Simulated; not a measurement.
# Mo3Pt: a trial structure relaxed, part 3 of 3

Aim: relax Mo3Pt from this start, BiF3 (D0_3) type (Fm-3m, No. 225), and see where it ends.

DFT r2SCAN, scalar-relativistic, plane waves, PAW. The steps go on from the part before.

## Step 4: Full relaxation

input.yaml

```yaml
crystal:
  lattice:
    - [0.0, 3.1520355218, 3.1520355218]
    - [3.1520355218, 0.0, 3.1520355218]
    - [3.1520355218, 3.1520355218, 0.0]
  atoms:
    - { symbol: Mo, position: [0.5, 0.5, 0.5] }
    - { symbol: Mo, position: [0.25, 0.25, 0.25] }
    - { symbol: Mo, position: [0.75, 0.75, 0.75] }
    - { symbol: Pt, position: [0.0, 0.0, 0.0] }
basis:
  ecutwfc: 500
kpoints:
  mp_grid: { grid: [12, 12, 12] }
hamiltonian:
  xc: r2scan
scf:
  occupations: { method: gaussian, width: 0.1 }
output:
  forces: true
  stress: true
  eigenvalues: true
relax:
  adjacent_minimum: "off"
  f_tol: 0.01
  max_steps: 80
  cell: { stress_tol: 0.05 }
```

Command:

```console
> dft run input.yaml --threads 1 --pin off --max-ram 2560MiB --backend cpu --events-out ev --progress --plain --runs-dir out
```

Output (excerpt; [...] marks lines left out):

```text
Warning: RAYON_NUM_THREADS=1 ignored (pool sized by the plan → 1); use --threads N
[...]
Pseudopotentials: kind: paw
Pseudopotential: Mo, paw, valence charge 14, recommended cutoff 500 eV (meta_gga), Mo.paw
Pseudopotential: Pt, paw, valence charge 18, recommended cutoff 500 eV (meta_gga), Pt.paw
Functional definition: r2SCAN
[...]
Crystal: 4 atoms, lattice volume = 62.633 Å³
[...]
  cell:  # Å, volume = 62.6330 Å³
    - [0.0, 3.1520355218, 3.1520355218]
    - [3.1520355218, 0.0, 3.1520355218]
    - [3.1520355218, 3.1520355218, 0.0]
  atoms:
    - { symbol: Mo, position: [0.49999999999999994, 0.49999999999999994, 0.49999999999999994] }
    - { symbol: Mo, position: [0.24999999999999997, 0.24999999999999997, 0.24999999999999997] }
    - { symbol: Mo, position: [0.7499999999999999, 0.7499999999999999, 0.7499999999999999] }
    - { symbol: Pt, position: [0.0, 0.0, 0.0] }
```

It took 43 s on 1 thread of Arm Neoverse V2, shared host; peak memory 0.65 GiB.

Relaxation path:

| step | energy from step 1 (eV/cell) | largest force component (eV/Å) | pressure (GPa) | volume (Å³) |
| --- | --- | --- | --- | --- |
| 1 | 0.0000 | 0.0000 | 0.04 | 62.63 |
| 2 | 0.0000 | 0.0000 | 0.04 | 62.63 |

Step 1 is the start. Step 2 repeats the geometry before it on a plane-wave basis chosen anew for that cell, so its energy need not be comparable with the rows above.

Lengths and angles in the start's conventional setting:

|  | before | after | change |
| --- | --- | --- | --- |
| a (Å) | 6.304 | 6.304 | 0.0 % |
| b (Å) | 6.304 | 6.304 | 0.0 % |
| c (Å) | 6.304 | 6.304 | 0.0 % |
| volume (Å³/atom) | 15.66 | 15.66 | 0.0 % |
| shortest distance (Å) | 2.730 | 2.730 | 0.0 % |
| space group (0.01 Å) | Fm-3m | Fm-3m | same |

Forces and stress were held to the start's 48 operations: a distortion of lower symmetry was not tested.

## Step 5: Changing settings: xc_grid 2, mp_grid.shift [0.5, 0.5, 0.5]

Changes to input.yaml since step 4:

```diff
@@ -12,4 +12,5 @@
   ecutwfc: 500
+  xc_grid: 2
 kpoints:
-  mp_grid: { grid: [12, 12, 12] }
+  mp_grid: { grid: [12, 12, 12], shift: [0.5, 0.5, 0.5] }
 hamiltonian:
@@ -20,4 +21,4 @@
   forces: true
+  eigenvalues: true
   stress: true
-  eigenvalues: true
 relax:
```

Command:

```console
> dft run input.yaml --threads 1 --pin off --max-ram 2560MiB --backend cpu --events-out ev --progress --plain --runs-dir out
```

Output (excerpt; [...] marks lines left out):

```text
Warning: crystal.symmetry: narrowed to the stabiliser of the k-point mesh — unitary ops 48 → 12; excluded 36 operations that carry a point of the 12×12×12 mesh (shift [0.5, 0.5, 0.5]) off the mesh (the run samples exactly the mesh kpoints.mp_grid names, as under crystal.symmetry.detect: [...]
Warning: RAYON_NUM_THREADS=1 ignored (pool sized by the plan → 1); use --threads N
[...]
[... 3 set-up lines as earlier in the session ...]
[...]
--- Relaxed structure (1 steps of the walk, 1 accepted, 1 SCFs on fresh bases) ---
  F+E_penalty+E_count = -27438.78249296 eV   max|allowed force component| = 3.191e-3 eV/Å   (the final SCF, on the basis selected at the relaxed cell)
  cell:  # Å, volume = 62.6330 Å³
    - [0.0, 3.1520355218, 3.1520355218]
    - [3.1520355218, 0.0, 3.1520355218]
    - [3.1520355218, 3.1520355218, 0.0]
  atoms:
    - { symbol: Mo, position: [0.49999999999999994, 0.49999999999999994, 0.49999999999999994] }
    - { symbol: Mo, position: [0.24999999999999997, 0.24999999999999997, 0.24999999999999997] }
    - { symbol: Mo, position: [0.7499999999999999, 0.7499999999999999, 0.7499999999999999] }
    - { symbol: Pt, position: [0.0, 0.0, 0.0] }
```

Wall time 100 s (1 thread of Arm Neoverse V2, shared host); peak memory 0.66 GiB.

| run | ending | energy change | pressure (GPa) | gap (eV) | force (eV/Å) | cycles | time |
| --- | --- | --- | --- | --- | --- | --- | --- |
| step 4 | converged | 0 | 0.0 | 0.00 | 0.00 | - | 43 s |
| variant | converged | +0.4 meV/atom | 0.0 | 0.00 | 0.01 | - | 100 s |

Changing the numerical grids and k-point mesh leaves the energy as it was (+0.4 meV/atom). Cost: 100 s against 43 s.

## Step 6: Results

This closing draws on all 3 parts. Changes of volume or cell count from the first structure of part 1.

Formation energies count from the elements, computed with the same settings in runs not shown here.

```
                          quantity                                                                      value
               cell (conventional)  a = 6.304 Å, b = 6.304 Å, c = 6.304 Å, α = 90.00°, β = 90.00°, γ = 90.00°
                       space group                                                            Fm-3m (No. 225)
                            volume                                                              15.66 Å³/atom
                   gap on the mesh                                                               none (metal)
formation energy from the elements                                                             +0.205 eV/atom
```

**Reading.** The space group stayed Fm-3m, and from the first guess the volume went from 16.79 to 15.66 Å³/atom. The formation energy of +0.21 eV/atom is positive, so the elements lie lower than this structure; another structure of the compound can lie lower. Spin-orbit coupling is left out for Pt.
